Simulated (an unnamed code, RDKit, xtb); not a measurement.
# C4H7NSeSi: ranking a sample of isomers

Which of a sample of isomers of C4H7NSeSi is the most stable in the gas at 298.15 K, and what are its properties? The sample is small against all isomers, and the most stable one of this formula need not be in it.

The funnel: GFN2-xTB relaxations, single points with a density functional, relaxations at B3LYP-D3(BJ)/def2-SVP, harmonic vibrations (at GFN2-xTB), and a last energy at a higher level. All values are calculated.

## Step 1: Possible bonding patterns

Isomers were taken from a list of plausible structures; this is a sample, not all of them. That gives 14 candidates.

| label | SMILES | spin |
| --- | --- | --- |
| c092 | C#C[C@@H]1CN[SiH2][Se]1 | singlet |
| c183 | [SiH3]Nc1cc[se]c1 | singlet |
| c349 | C=CC[Se][SiH2]C#N | singlet |
| c414 | C[C@@H]1C[Se][Si@@H]1C#N | singlet |
| c448 | C=C[Si@](C)([SeH])C#N | singlet |
| c488 | C[Se]/C(C#N)=C\[SiH3] | singlet |
| c489 | C/C(=C\C#N)[SiH2][SeH] | singlet |
| c509 | C=C(C#N)C[SiH2][SeH] | singlet |
| c553 | N[SiH2]c1cc[se]c1 | singlet |
| c572 | N#C/C=C\C[SiH2][SeH] | singlet |
| c574 | C=C(C)[Se][SiH2]C#N | singlet |
| c585 | [SiH3]Cc1cc[se]n1 | singlet |
| c646 | C=CC[SiH2][Se]C#N | singlet |
| c999 | C=C[SiH2][Se]CC#N | singlet |

Candidates are built by distance geometry, with a force field where one applies, in up to four conformers (letters a to d).

## Step 2: Cheap relaxation of all starts

All 33 starts are relaxed the same way. One of them, c448b (taken from a list of plausible isomers, embedded by distance geometry and UFF), in full:

The input, start.xyz:

```xyz
14
c448b
C      1.838524    -0.014218     0.617753
C      0.784493    -0.637667     0.110104
C     -2.140291    -1.391846    -0.123895
C     -1.013854    -0.663361     2.514414
N     -1.075601    -0.871481     3.677141
Se    -1.463544     1.887519     0.367838
Si    -0.934519    -0.282037     0.750295
H      1.705702     0.752465     1.369697
H      2.817268    -0.244645     0.150975
H      0.900720    -1.402779    -0.697990
H     -1.923642    -2.481483     0.059327
H     -3.182336    -1.179248     0.259466
H     -2.122643    -1.188950    -1.210138
H     -2.853396     1.677265     0.996215
```

On the command line:

```bash
$ xtb start.xyz --gfn 2 --opt
```

Standard output, cut to the lines that bear on the results:

```text
* xtb version 6.7.1
[...]
          :  # basis functions                  47          :
[...]
          :  # electrons                        38          :
[...]
          :  Hamiltonian                  GFN2-xTB          :
[...]
          :  net charge                          0          :
          :  unpaired electrons                  0          :
[...]
   *** convergence criteria satisfied after 15 iterations ***
[...]
   *** GEOMETRY OPTIMIZATION CONVERGED AFTER 39 ITERATIONS ***
[...]
   *** convergence criteria satisfied after 3 iterations ***
[...]
         ::                     SUMMARY                     ::
         :::::::::::::::::::::::::::::::::::::::::::::::::::::
         :: total energy             -19.876096327478 Eh    ::
         :: gradient norm              0.000372791334 Eh/a0 ::
         :: HOMO-LUMO gap              3.182868878933 eV    ::
         ::.................................................::
         :: SCC energy               -20.185929838772 Eh    ::
         :: -> isotropic ES            0.028328900634 Eh    ::
         :: -> anisotropic ES          0.001465357020 Eh    ::
         :: -> anisotropic XC          0.025553764113 Eh    ::
         :: -> dispersion             -0.011275778835 Eh    ::
         :: repulsion energy           0.309833511294 Eh    ::
         :: add. restraining           0.000000000000 Eh    ::
         :: total charge               0.000000000000 e     ::
         :::::::::::::::::::::::::::::::::::::::::::::::::::::
[...]
        19        2.0000           -0.3857307             -10.4963 (HOMO)
        20                         -0.2687624              -7.3134 (LUMO)
[...]
          | TOTAL ENERGY              -19.876096327478 Eh   |
          | GRADIENT NORM               0.000372791334 Eh/α |
          | HOMO-LUMO GAP               3.182868878933 eV   |
           -------------------------------------------------
[...]
```

## Step 3: What the search left

33 of the 33 relaxations converged. 33 distinct structures remain, the lowest 22 here:

| label | start | SMILES after | spin | energy (kcal/mol) |
| --- | --- | --- | --- | --- |
| c183a | drawn | [SiH3]Nc1cc[se]c1 | singlet | 0.0 |
| c585a | drawn | [SiH3]Cc1cc[se]n1 | singlet | 13.0 |
| c553a | drawn | N[SiH2]c1cc[se]c1 | singlet | 15.8 |
| c092a | drawn | C#C[C@@H]1CN[SiH2][Se]1 | singlet | 16.5 |
| c489b | drawn | C/C(=C\C#N)[SiH2][SeH] | singlet | 28.0 |
| c489a | drawn | C/C(=C\C#N)[SiH2][SeH] | singlet | 28.1 |
| c572c | drawn | N#C/C=C\C[SiH2][SeH] | singlet | 28.8 |
| c572d | drawn | N#C/C=C\C[SiH2][SeH] | singlet | 28.9 |
| c572b | drawn | N#C/C=C\C[SiH2][SeH] | singlet | 29.0 |
| c572a | drawn | N#C/C=C\C[SiH2][SeH] | singlet | 29.1 |
| c509a | drawn | C=C(C#N)C[SiH2][SeH] | singlet | 30.2 |
| c509b | drawn | C=C(C#N)C[SiH2][SeH] | singlet | 30.2 |
| c509d | drawn | C=C(C#N)C[SiH2][SeH] | singlet | 30.6 |
| c509c | drawn | C=C(C#N)C[SiH2][SeH] | singlet | 30.9 |
| c414a | drawn | C[C@@H]1C[Se][Si@@H]1C#N | singlet | 31.6 |
| c646d | drawn | C=CC[SiH2][Se]C#N | singlet | 36.8 |
| c646c | drawn | C=CC[SiH2][Se]C#N | singlet | 37.0 |
| c646b | drawn | C=CC[SiH2][Se]C#N | singlet | 37.0 |
| c646a | drawn | C=CC[SiH2][Se]C#N | singlet | 37.5 |
| c574b | drawn | C=C(C)[Se][SiH2]C#N | singlet | 39.6 |
| c574a | drawn | C=C(C)[Se][SiH2]C#N | singlet | 39.6 |
| c574c | drawn | C=C(C)[Se][SiH2]C#N | singlet | 40.2 |

## Step 4: Screening with a density functional

A choice of the minima (the low ones first, few conformers of a pattern, up to a cap) and the lowest that fell apart get a single point at r2SCAN-D4/def2-SVP on the tight-binding geometry, and one at HF/STO-3G for comparison. The lowest singlets are also tried as triplets at the same geometry (label ending in t). Within 30 kcal/mol but not screened, among others: c572b, c572a. The first, c183a:

The input, input.yaml:

```yaml
crystal:
  periodic: [false, false, false]
  atoms:
    - {symbol: C, position_ang: [0.018315, -0.447176, -0.209294]}
    - {symbol: C, position_ang: [-0.668551, -0.917227, 0.949096]}
    - {symbol: C, position_ang: [-0.669560, -2.261804, 1.104207]}
    - {symbol: C, position_ang: [0.560085, -1.446767, -0.967566]}
    - {symbol: N, position_ang: [0.118648, 0.889941, -0.521886]}
    - {symbol: Se, position_ang: [0.238572, -3.130681, -0.257021]}
    - {symbol: Si, position_ang: [-0.518086, 2.238647, 0.353133]}
    - {symbol: H, position_ang: [0.049362, 2.279853, 1.704360]}
    - {symbol: H, position_ang: [-0.092941, 3.383302, -0.447750]}
    - {symbol: H, position_ang: [-1.978981, 2.146388, 0.436582]}
    - {symbol: H, position_ang: [0.633943, 1.052885, -1.373054]}
    - {symbol: H, position_ang: [-1.145032, -0.241787, 1.638124]}
    - {symbol: H, position_ang: [-1.127299, -2.815014, 1.904256]}
    - {symbol: H, position_ang: [1.117706, -1.324182, -1.878660]}
basis:
  gaussian:
    orbitals: def2-SVP
hamiltonian:
  xc: r2scan
  dispersion: d4
scf:
  lower_state_search: off
```

On the command line:

```bash
$ dft run input.yaml --threads 4 --pin off --max-ram 7830MiB --events-out events.jsonl --progress --plain --runs-dir runs
```

Standard output, cut to the lines that bear on the results:

```text
Warning: RAYON_NUM_THREADS=4 ignored (pool sized by the plan → 4); use --threads N
Functional definition: r2SCAN
  name "r2SCAN"
[...]
1752 factors; their error is unknown
[...]
mean field -78960.14513547 eV, -2901.7318126198 hartree, gradient 3.9e-6 eV, S^2 0.000000; 0 other end points of the search recorded, 0 dependent functions left out
reference -78960.14514690 eV, -2901.7318130399 hartree; 43, 43 occupied and 112, 112 virtual orbitals, 1752 factors
Total energy: -78960.25821785 eV, -2901.7359683207 hartree
Checks for a lower state left out: stability, starts, cluster_reference, orbital_swaps, neighbouring_geometries, increment
```

Wall time 2.5 s (4 threads of Arm Neoverse V1, shared host); peak memory 0.22 GiB.

Relative energies in kcal/mol, each column from its lowest structure that stays in one piece:

| label | SMILES | spin | GFN2-xTB | HF/STO-3G | r2SCAN-D4/def2-SVP |
| --- | --- | --- | --- | --- | --- |
| c553a | N[SiH2]c1cc[se]c1 | singlet | 15.8 | 0.0 | 0.0 |
| c183a | [SiH3]Nc1cc[se]c1 | singlet | 0.0 | 6.3 | 9.6 |
| c572c | N#C/C=C\C[SiH2][SeH] | singlet | 28.8 | 2.3 | 13.1 |
| c489a | C/C(=C\C#N)[SiH2][SeH] | singlet | 28.1 | 0.9 | 13.2 |
| c572d | N#C/C=C\C[SiH2][SeH] | singlet | 28.9 | 2.9 | 13.8 |
| c489b | C/C(=C\C#N)[SiH2][SeH] | singlet | 28.0 | 1.5 | 14.5 |
| c585a | [SiH3]Cc1cc[se]n1 | singlet | 13.0 | 7.6 | 20.6 |
| c092a | C#C[C@@H]1CN[SiH2][Se]1 | singlet | 16.5 | 12.0 | 30.2 |
| c553at | N[SiH2]c1cc[se]c1 | triplet | – | – | 81.1 |
| c183at | [SiH3]Nc1cc[se]c1 | triplet | – | – | 82.0 |
| c572ct | N#C/C=C\C[SiH2][SeH] | triplet | – | – | 90.2 |

Measured from c553a, GFN2-xTB misplaces c092a by 29 kcal/mol against r2SCAN-D4/def2-SVP, so minima dropped on its energies alone could hide the lowest isomer.

[end of part 1 of 3]
